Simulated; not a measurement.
# CH6Ge (methyl germane): a chain of runs

We compute a series of 8 runs (revPBE0/def2-SV(P), U-revPBE0/def2-SV(P)) of CH6Ge (methyl germane). 

The results are computed with an electronic-structure code.

### 1 Starting point

CH6Ge: 8 atoms, total charge 0, spin state singlet. SMILES: `[CH3][GeH3]`. Geometry: relaxed at PBE0-D4/def2-TZVP.

Bond lengths: C1–Ge2 1.953 Å, C1–H3 1.090 Å, C1–H4 1.090 Å, C1–H5 1.091 Å, Ge2–H6 1.539 Å, Ge2–H7 1.539 Å, Ge2–H8 1.539 Å. Some angles: C1–Ge2–H6 110.4°, C1–Ge2–H7 110.4°, C1–Ge2–H8 110.4°, Ge2–C1–H3 110.3°, Ge2–C1–H4 110.3°, Ge2–C1–H5 110.3°, H6–Ge2–H7 108.5°, H6–Ge2–H8 108.5°, H7–Ge2–H8 108.5°, H3–C1–H4 108.6°.

### 2 A single-point energy at revPBE0/def2-SV(P) (run 1)

molecule.yaml

```yaml
basis:
  gaussian: {orbitals: def2-SV_P_.json}
crystal:
  periodic: [false, false, false]
  atoms:
    - symbol: C
      position_ang: [-0.310900, 0.190300, -0.971400]
    - symbol: Ge
      position_ang: [0.296900, -0.181900, 0.846700]
    - symbol: H
      position_ang: [-1.380100, 0.404200, -0.976500]
    - symbol: H
      position_ang: [0.218800, 1.052200, -1.378400]
    - symbol: H
      position_ang: [-0.124600, -0.669400, -1.616000]
    - symbol: H
      position_ang: [0.030700, 1.028200, 1.760100]
    - symbol: H
      position_ang: [1.807100, -0.479600, 0.857700]
    - symbol: H
      position_ang: [-0.445700, -1.401200, 1.422100]
hamiltonian: {xc: {name: revPBE0}}
output: {orbitals: {seedname: orbitals}}
```

The basis set def2-SV(P) is read from a file made from the Basis Set Exchange's data (not shown).

Launch:

```sh
$ dft run molecule.yaml --threads 1 --pin off --max-ram 2610MiB --events-out events.jsonl --progress --plain --runs-dir runs
```

Standard output:

```text
Warning: RAYON_NUM_THREADS=1 ignored (pool sized by the plan → 1); use --threads N
Functional definition: revPBE0
  name "revPBE0"
  parameter a = 0.25
  parameter kappa = 1.245
  parameter beta = 0.06672455060314922
  exchange = (1 - a)*pbe_x(kappa = kappa, mu = beta*pi^2/3) + a*exact_x
  correlation = pbe_c(beta = beta)
652 factors; integrals over basis functions are off by at most 5.7e-4 eV
mean field evaluation 1: about -57636.7314 eV, gradient 4.0e1 eV
mean field evaluation 2: about -57635.2118 eV, gradient 4.5e1 eV
mean field evaluation 4: about -57640.4059 eV, gradient 3.1e-1 eV
mean field evaluation 8: about -57640.4757 eV, gradient 6.3e-2 eV
mean field -57640.47565981 eV, -2118.2484103803 hartree, gradient 7.4e-5 eV, S^2 0.000000; 0 other end points of the search recorded, 0 dependent functions left out
reference -57640.47569093 eV, -2118.2484115240 hartree; 22, 22 occupied and 36, 36 virtual orbitals, 652 factors
Total energy: -57640.47569093 eV, -2118.2484115240 hartree
```

It took 1.6 s on 1 thread of Arm Neoverse V1, shared host; peak memory 0.1 GiB.

### 3 The energy at U-revPBE0/def2-SV(P) (fill excite 0 0, maximum overlap yes) (run 2)

molecule.yaml

```yaml
crystal:
  periodic: [false, false, false]
  atoms:
    - {symbol: C, position_ang: [-0.310900, 0.190300, -0.971400]}
    - {symbol: Ge, position_ang: [0.296900, -0.181900, 0.846700]}
    - {symbol: H, position_ang: [-1.380100, 0.404200, -0.976500]}
    - {symbol: H, position_ang: [0.218800, 1.052200, -1.378400]}
    - {symbol: H, position_ang: [-0.124600, -0.669400, -1.616000]}
    - {symbol: H, position_ang: [0.030700, 1.028200, 1.760100]}
    - {symbol: H, position_ang: [1.807100, -0.479600, 0.857700]}
    - {symbol: H, position_ang: [-0.445700, -1.401200, 1.422100]}
basis:
  gaussian:
    orbitals: def2-SV_P_.json
    initial_orbitals: start.molden
    maximum_overlap: true
magnetization:
  spin_polarized: true
hamiltonian:
  xc: {name: revPBE0}
output:
  orbitals: {seedname: orbitals}
```

The basis set def2-SV(P) is read from a file made from the Basis Set Exchange's data (not shown).

Launch:

```sh
$ dft run molecule.yaml --threads 1 --pin off --max-ram 2610MiB --events-out events.jsonl --progress --plain --runs-dir runs
```

Standard output:

```text
Warning: RAYON_NUM_THREADS=1 ignored (pool sized by the plan → 1); use --threads N
Functional definition: revPBE0
  name "revPBE0"
  parameter a = 0.25
  parameter kappa = 1.245
  parameter beta = 0.06672455060314922
  exchange = (1 - a)*pbe_x(kappa = kappa, mu = beta*pi^2/3) + a*exact_x
  correlation = pbe_c(beta = beta)
these checks for a lower state are left out or cut short: stability, starts, cluster_reference, orbital_swaps, neighbouring_geometries, increment
652 factors; integrals over basis functions are off by at most 5.7e-4 eV
mean field evaluation 1: about -57631.1395 eV, gradient 9.9e0 eV
mean field evaluation 2: about -57630.9342 eV, gradient 1.3e1 eV
mean field evaluation 4: about -57631.7659 eV, gradient 2.1e-1 eV
mean field evaluation 8: about -57631.8586 eV, gradient 1.3e-2 eV
mean field evaluation 16: about -57631.8586 eV, gradient 1.6e-4 eV
mean field -57631.85864746 eV, -2117.9317410174 hartree, gradient 7.0e-6 eV, S^2 1.001280; 0 other end points of the search recorded, 0 dependent functions left out
reference -57631.85868374 eV, -2117.9317423505 hartree; 22, 22 occupied and 36, 36 virtual orbitals, 652 factors
Total energy: -57631.85868374 eV, -2117.9317423505 hartree
Checks for a lower state left out: stability, starts, cluster_reference, orbital_swaps, neighbouring_geometries, increment
```

Run time: 2.4 s. Hardware: 1 thread of Arm Neoverse V1, shared host; peak memory 0.094 GiB.

Runs 3 to 7 aren't shown in full; the table further down has their settings and results.

### 4 The doublet cation: the energy at U-revPBE0/def2-SV(P) (run 8)

job.yaml

```yaml
crystal:
  periodic: [false, false, false]
  atoms:
    - {symbol: C, position_ang: [-0.310900, 0.190300, -0.971400]}
    - {symbol: Ge, position_ang: [0.296900, -0.181900, 0.846700]}
    - {symbol: H, position_ang: [-1.380100, 0.404200, -0.976500]}
    - {symbol: H, position_ang: [0.218800, 1.052200, -1.378400]}
    - {symbol: H, position_ang: [-0.124600, -0.669400, -1.616000]}
    - {symbol: H, position_ang: [0.030700, 1.028200, 1.760100]}
    - {symbol: H, position_ang: [1.807100, -0.479600, 0.857700]}
    - {symbol: H, position_ang: [-0.445700, -1.401200, 1.422100]}
basis:
  gaussian:
    orbitals: def2-SV_P_.json
total_charge: 1
magnetization:
  spin_polarized: true
  initial_magnetization: 1
hamiltonian:
  xc: {name: revPBE0}
```

The basis set def2-SV(P) is read from a file made from the Basis Set Exchange's data (not shown).

Launch:

```sh
$ dft run job.yaml --threads 1 --pin off --max-ram 2610MiB --events-out events.jsonl --progress --plain --runs-dir runs
```

Standard output:

```text
Warning: RAYON_NUM_THREADS=1 ignored (pool sized by the plan → 1); use --threads N
Functional definition: revPBE0
  name "revPBE0"
  parameter a = 0.25
  parameter kappa = 1.245
  parameter beta = 0.06672455060314922
  exchange = (1 - a)*pbe_x(kappa = kappa, mu = beta*pi^2/3) + a*exact_x
  correlation = pbe_c(beta = beta)
652 factors; integrals over basis functions are off by at most 5.7e-4 eV
mean field evaluation 1: about -57618.7357 eV, gradient 4.4e1 eV
mean field evaluation 2: about -57602.6510 eV, gradient 5.9e1 eV
mean field evaluation 4: about -57628.7255 eV, gradient 3.3e0 eV
mean field evaluation 8: about -57628.8013 eV, gradient 1.1e0 eV
mean field evaluation 16: about -57629.2254 eV, gradient 1.2e-1 eV
mean field evaluation 32: about -57628.7061 eV, gradient 6.8e0 eV
mean field -57629.22804662 eV, -2117.8350682194 hartree, gradient 7.8e-6 eV, S^2 0.753567; 4 other end points of the search recorded, 0 dependent functions left out
reference -57629.22807520 eV, -2117.8350692698 hartree; 22, 21 occupied and 36, 37 virtual orbitals, 652 factors
Total energy: -57629.22807520 eV, -2117.8350692698 hartree
```

It took 6 s on 1 thread of Arm Neoverse V1, shared host; peak memory 0.15 GiB.

### 5 Overview of the runs

```csv
run,level,maximum overlap,fill,partner,energy (Eh),wall time
1,revPBE0/def2-SV(P),–,–,base,-2118.248412,1.6 s
2,"U-revPBE0/def2-SV(P) (fill excite 0 0, maximum overlap yes)",yes,excite 0 0,excited,-2117.931742,2.4 s
3,U-revPBE0/def2-SV(P),–,–,triplet,-2117.948260,5.4 s
4,"U-revPBE0/def2-SV(P) (fill excite 0 2, maximum overlap yes)",yes,excite 0 2,excited,-2117.904331,47 s
5,"U-revPBE0/def2-SV(P) (fill hole 0, maximum overlap yes)",yes,hole 0,core hole,-1714.314870,13 s
6,"U-revPBE0/def2-SV(P) (fill hole 1, maximum overlap yes)",yes,hole 1,core hole,-2067.674405,14 s
7,"U-revPBE0/def2-SV(P) (fill hole 19, maximum overlap yes)",yes,hole 19,valence hole,-2117.819669,17 s
8,U-revPBE0/def2-SV(P),–,–,cation,-2117.835069,6 s
```

### 6 What came out

```
                                          quantity           value
               doublet cation, run 8: total energy  -2117.83507 Eh
                       doublet cation, run 8: ⟨S²⟩           0.754
vertical ionisation energy (to the doublet cation)       11.248 eV
  vertical energy of the triplet above the singlet        8.168 eV
```

What this shows: Removing an electron at fixed nuclei costs 11.25 eV (1085 kJ/mol). The negative HOMO energy of the first species, 8.93 eV, lies 2.32 eV below that difference. At this shape the triplet lies 8.17 eV (788 kJ/mol) above the singlet. Spin contamination: run 2 ⟨S²⟩ = 1.00, run 4 ⟨S²⟩ = 1.02. All runs together took 1.8 min, the longest 47 s.
